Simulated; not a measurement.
**P (Pm-3m): seeking the equilibrium cell**

Aim: the volume at which the pressure of P (Pm-3m) vanishes.

Computed with an electronic-structure code (DFT PBE, scalar-relativistic, plane waves, PAW, unless a step's input says otherwise).

The runs add the D3(BJ) dispersion term to the functional named.

## (1) Starting point

The structure is cubic, space group Pm-3m (No. 221). Conventional cell: a = 2.559 Å, b = 2.559 Å, c = 2.559 Å, α = 90.00°, β = 90.00°, γ = 90.00°. P (site symmetry m-3m) has 6 P at 2.56 Å as nearest neighbours.

Structure file:

```cif
data_structure
_symmetry_space_group_name_H-M 'P 1'
_symmetry_Int_Tables_number 1
_cell_length_a 2.5586
_cell_length_b 2.5586
_cell_length_c 2.5586
_cell_angle_alpha 90.000
_cell_angle_beta 90.000
_cell_angle_gamma 90.000
_cell_volume 16.75
loop_
_atom_site_label
_atom_site_type_symbol
_atom_site_fract_x
_atom_site_fract_y
_atom_site_fract_z
_atom_site_occupancy
P1 P 0.00000 0.00000 0.00000 1
```

## (2) First run, at the start cell

input.yaml

```yaml
crystal:
  lattice:
    - [2.5585688, 0.0, 0.0]
    - [0.0, 2.5585688, 0.0]
    - [0.0, 0.0, 2.5585688]
  atoms:
    - { symbol: P, position: [0.0, 0.0, 0.0] }
basis:
  ecutwfc: 420
  ecutrho_ratio: 4
kpoints:
  mp_grid: { grid: [18, 18, 18] }
hamiltonian:
  xc: pbe
  dispersion: d3bj
scf:
  occupations: { method: gaussian, width: 0.05 }
output:
  forces: true
  stress: true
  eigenvalues: true
```

Command:

```
$ dft run input.yaml --threads 1 --pin off --max-ram 2560MiB --backend cpu --events-out ev --progress --plain --runs-dir out
```

Log (excerpt; [...] marks lines left out):

```text
Warning: RAYON_NUM_THREADS=1 ignored (pool sized by the plan → 1); use --threads N
[...]
Pseudopotentials: kind: paw
Pseudopotential: P, paw, valence charge 5, recommended cutoff 420 eV (normal), P.paw
Functional definition: PBE
[...]
Crystal: 1 atoms, lattice volume = 16.749 Å³
Basis set: ecut = 420 eV, 341 PW (Γ), exchange–correlation on 36×36×36 points (8 copies of the dense FFT grid, shifted against one another)
Bands: 7, of which v1, the nominal top of the filled ones, is band 3 counted from 1 (2 counted from 0)
Symmetry: 48 space group operations
Space group: Pm-3m (ITA 221), of the structure as read, at distance tolerance 2.6e-5 Å
k-points: 220 of 5832
[...]
SCF iter   1: F=—  HF=-755.915274 eV  |F-HF|=—  |Δ(HF+E_count)|=         —  Δρ=1.84e-3  dr2=6.37e-4  ethr=1.77e-3  ⟨swp⟩=6.3  Hψ=14762  notcnv=0
[...]
SCF iter   6: F=-755.915327 eV  HF=-755.915327 eV  |F-HF|=3.41e-13  |Δ(HF+E_count)|=  6.14e-12  Δρ=9.42e-8  dr2=1.80e-12  ethr=2.26e-12  ⟨swp⟩=3.1  Hψ=7887  notcnv=0
[...]
SCF converged after 6 iterations
Free energy (F): -755.915327 eV
[...]
E sigma→0 (E₀):  -755.914803 eV
Entropy (-TS):   -0.001049 eV (-1.049 meV/atom)
Fermi energy:    8.864888 eV
[...]
--- Forces (eV/Å), atoms counted from 1 ---
  atom   1  P     -0.00000000    -0.00000000    -0.00000000
[...]
--- Stress (GPa, compression-positive) ---
      -14.282994       0.000000       0.000000
        0.000000     -14.282994       0.000000
        0.000000       0.000000     -14.282994
  P = ⅓ Tr σ = -14.2830 GPa (-142.830 kbar)
--- Band table (eV; the first three rows and the last of 220) ---
  k-point 0: bands = ["-6.1973", "13.2515", "13.2515", "13.2515", "15.8672", "15.8672", "21.6367"]
[...]
```

Run time: 3.6 s. Hardware: 1 thread of Arm Neoverse N1, shared host; peak memory 0.28 GiB.

Result: volume 16.749 Å³/atom, pressure -14.28 GPa, no gap.

## (3) Next volume, run 2

input.yaml, as its differences from that of step 2:

```diff
@@ -2,5 +2,5 @@
   lattice:
-    - [2.5585688, 0.0, 0.0]
-    - [0.0, 2.5585688, 0.0]
-    - [0.0, 0.0, 2.5585688]
+    - [2.474636628, 0.0, 0.0]
+    - [0.0, 2.474636628, 0.0]
+    - [0.0, 0.0, 2.474636628]
   atoms:
```

Command:

```
$ dft run input.yaml --threads 1 --pin off --max-ram 2560MiB --backend cpu --events-out ev --progress --plain --runs-dir out
```

Log (excerpt; [...] marks lines left out):

```text
Warning: RAYON_NUM_THREADS=1 ignored (pool sized by the plan → 1); use --threads N
[...]
Pseudopotentials: kind: paw
Pseudopotential: P, paw, valence charge 5, recommended cutoff 420 eV (normal), P.paw
Functional definition: PBE
[...]
Crystal: 1 atoms, lattice volume = 15.154 Å³
Basis set: ecut = 420 eV, 305 PW (Γ), exchange–correlation on 36×36×36 points (8 copies of the dense FFT grid, shifted against one another)
Bands: 7, of which v1, the nominal top of the filled ones, is band 3 counted from 1 (2 counted from 0)
Symmetry: 48 space group operations
Space group: Pm-3m (ITA 221), of the structure as read, at distance tolerance 2.5e-5 Å
k-points: 220 of 5832
[...]
SCF iter   1: F=—  HF=-756.035601 eV  |F-HF|=—  |Δ(HF+E_count)|=         —  Δρ=1.85e-3  dr2=4.01e-4  ethr=1.77e-3  ⟨swp⟩=6.3  Hψ=14708  notcnv=0
[...]
SCF iter   6: F=-756.035657 eV  HF=-756.035657 eV  |F-HF|=6.82e-13  |Δ(HF+E_count)|=  1.65e-10  Δρ=7.69e-8  dr2=6.00e-13  ethr=1.66e-11  ⟨swp⟩=3.1  Hψ=7768  notcnv=0
[...]
SCF converged after 6 iterations
Free energy (F): -756.035657 eV
[...]
E sigma→0 (E₀):  -756.035313 eV
Entropy (-TS):   -0.000689 eV (-0.689 meV/atom)
Fermi energy:    10.339043 eV
[...]
--- Forces (eV/Å), atoms counted from 1 ---
  atom   1  P     -0.00000000    -0.00000000     0.00000000
[...]
--- Stress (GPa, compression-positive) ---
       -8.502347       0.000000       0.000000
       -0.000000      -8.502347       0.000000
        0.000000       0.000000      -8.502347
  P = ⅓ Tr σ = -8.5023 GPa (-85.023 kbar)
--- Band table (eV; the first three rows and the last of 220) ---
  k-point 0: bands = ["-5.6933", "15.2099", "15.2099", "15.2099", "17.1877", "17.1877", "24.2102"]
[...]
```

Run time: 3.5 s. Hardware: 1 thread of Arm Neoverse N1, shared host; peak memory 0.28 GiB.

This gives: volume 15.154 Å³/atom, pressure -8.50 GPa, a metal on this mesh.

## (4) Next volume, run 3

input.yaml, as its differences from that of step 3:

```diff
@@ -2,5 +2,5 @@
   lattice:
-    - [2.474636628, 0.0, 0.0]
-    - [0.0, 2.474636628, 0.0]
-    - [0.0, 0.0, 2.474636628]
+    - [2.3975199282, 0.0, 0.0]
+    - [0.0, 2.3975199282, 0.0]
+    - [0.0, 0.0, 2.3975199282]
   atoms:
```

Command:

```
$ dft run input.yaml --threads 1 --pin off --max-ram 2560MiB --backend cpu --events-out ev --progress --plain --runs-dir out
```

Log (excerpt; [...] marks lines left out):

```text
Warning: RAYON_NUM_THREADS=1 ignored (pool sized by the plan → 1); use --threads N
[...]
Pseudopotentials: kind: paw
Pseudopotential: P, paw, valence charge 5, recommended cutoff 420 eV (normal), P.paw
Functional definition: PBE
[...]
Crystal: 1 atoms, lattice volume = 13.781 Å³
Basis set: ecut = 420 eV, 257 PW (Γ), exchange–correlation on 36×36×36 points (8 copies of the dense FFT grid, shifted against one another)
Bands: 7, of which v1, the nominal top of the filled ones, is band 3 counted from 1 (2 counted from 0)
Symmetry: 48 space group operations
Space group: Pm-3m (ITA 221), of the structure as read, at distance tolerance 2.4e-5 Å
k-points: 220 of 5832
[...]
SCF iter   1: F=—  HF=-756.068024 eV  |F-HF|=—  |Δ(HF+E_count)|=         —  Δρ=2.61e-3  dr2=5.92e-4  ethr=1.77e-3  ⟨swp⟩=6.2  Hψ=14492  notcnv=0
[...]
SCF iter   6: F=-756.068024 eV  HF=-756.068024 eV  |F-HF|=1.01e-11  |Δ(HF+E_count)|=  2.54e-10  Δρ=3.38e-7  dr2=1.86e-11  ethr=8.32e-12  ⟨swp⟩=2.9  Hψ=7028  notcnv=0
[...]
SCF converged after 6 iterations
Free energy (F): -756.068024 eV
[...]
E sigma→0 (E₀):  -756.067780 eV
Entropy (-TS):   -0.000489 eV (-0.489 meV/atom)
Fermi energy:    11.786499 eV
[...]
--- Forces (eV/Å), atoms counted from 1 ---
  atom   1  P      0.00000000     0.00000000     0.00000000
[...]
--- Stress (GPa, compression-positive) ---
        1.632716      -0.000000       0.000000
        0.000000       1.632716       0.000000
        0.000000       0.000000       1.632716
  P = ⅓ Tr σ = 1.6327 GPa (16.327 kbar)
--- Band table (eV; the first three rows and the last of 220) ---
  k-point 0: bands = ["-5.1759", "17.2259", "17.2259", "17.2259", "18.5417", "18.5417", "26.8458"]
[...]
```

Wall time 3.3 s (1 thread of Arm Neoverse N1, shared host); peak memory 0.28 GiB.

In short: volume 13.781 Å³/atom, pressure 1.63 GPa, no gap.

## (5) Next volume, run 4

input.yaml, as its differences from that of step 4:

```diff
@@ -2,5 +2,5 @@
   lattice:
-    - [2.3975199282, 0.0, 0.0]
-    - [0.0, 2.3975199282, 0.0]
-    - [0.0, 0.0, 2.3975199282]
+    - [2.4077816701, 0.0, 0.0]
+    - [0.0, 2.4077816701, 0.0]
+    - [0.0, 0.0, 2.4077816701]
   atoms:
```

Command:

```
$ dft run input.yaml --threads 1 --pin off --max-ram 2560MiB --backend cpu --events-out ev --progress --plain --runs-dir out
```

Log (excerpt; [...] marks lines left out):

```text
Warning: RAYON_NUM_THREADS=1 ignored (pool sized by the plan → 1); use --threads N
[...]
Pseudopotentials: kind: paw
Pseudopotential: P, paw, valence charge 5, recommended cutoff 420 eV (normal), P.paw
Functional definition: PBE
[...]
Crystal: 1 atoms, lattice volume = 13.959 Å³
Basis set: ecut = 420 eV, 257 PW (Γ), exchange–correlation on 36×36×36 points (8 copies of the dense FFT grid, shifted against one another)
Bands: 7, of which v1, the nominal top of the filled ones, is band 3 counted from 1 (2 counted from 0)
Symmetry: 48 space group operations
Space group: Pm-3m (ITA 221), of the structure as read, at distance tolerance 2.4e-5 Å
k-points: 220 of 5832
[...]
SCF iter   1: F=—  HF=-756.068869 eV  |F-HF|=—  |Δ(HF+E_count)|=         —  Δρ=2.47e-3  dr2=5.43e-4  ethr=1.77e-3  ⟨swp⟩=6.3  Hψ=14504  notcnv=0
[...]
SCF iter   6: F=-756.068879 eV  HF=-756.068879 eV  |F-HF|=1.10e-11  |Δ(HF+E_count)|=  1.40e-10  Δρ=3.39e-7  dr2=1.87e-11  ethr=1.27e-11  ⟨swp⟩=3.0  Hψ=7292  notcnv=0
[...]
SCF converged after 6 iterations
Free energy (F): -756.068879 eV
[...]
E sigma→0 (E₀):  -756.068639 eV
Entropy (-TS):   -0.000480 eV (-0.480 meV/atom)
Fermi energy:    11.582970 eV
[...]
--- Forces (eV/Å), atoms counted from 1 ---
  atom   1  P     -0.00000000     0.00000000     0.00000000
[...]
--- Stress (GPa, compression-positive) ---
       -0.078166       0.000000       0.000000
        0.000000      -0.078166       0.000000
        0.000000       0.000000      -0.078166
  P = ⅓ Tr σ = -0.0782 GPa (-0.782 kbar)
--- Band table (eV; the first three rows and the last of 220) ---
  k-point 0: bands = ["-5.2481", "16.9446", "16.9446", "16.9446", "18.3531", "18.3531", "26.4790"]
[...]
```

Wall time 3.3 s (1 thread of Arm Neoverse N1, shared host); peak memory 0.28 GiB.

This gives: volume 13.959 Å³/atom, pressure -0.08 GPa, metallic.

## (6) The runs together

| run | functional | volume (Å³/atom) | pressure (GPa) | energy from the first of its functional (meV/atom) | k mesh |
| --- | --- | --- | --- | --- | --- |
| 1 | PBE | 16.749 | -14.28 | 0.0 | 18×18×18 |
| 2 | PBE | 15.154 | -8.50 | -120.5 | 18×18×18 |
| 3 | PBE | 13.781 | 1.63 | -153.0 | 18×18×18 |
| 4 | PBE | 13.959 | -0.08 | -153.8 | 18×18×18 |

## (7) Summary of results

```
         quantity                                                                      value
           volume                                                             13.959 Å³/atom
         pressure                                                                  -0.08 GPa
conventional cell  a = 2.408 Å, b = 2.408 Å, c = 2.408 Å, α = 90.00°, β = 90.00°, γ = 90.00°
  gap on the mesh                                                               none (metal)
```

The volume went from 16.75 to 13.96 Å³/atom (-16.7 %), where 0.08 GPa is left.
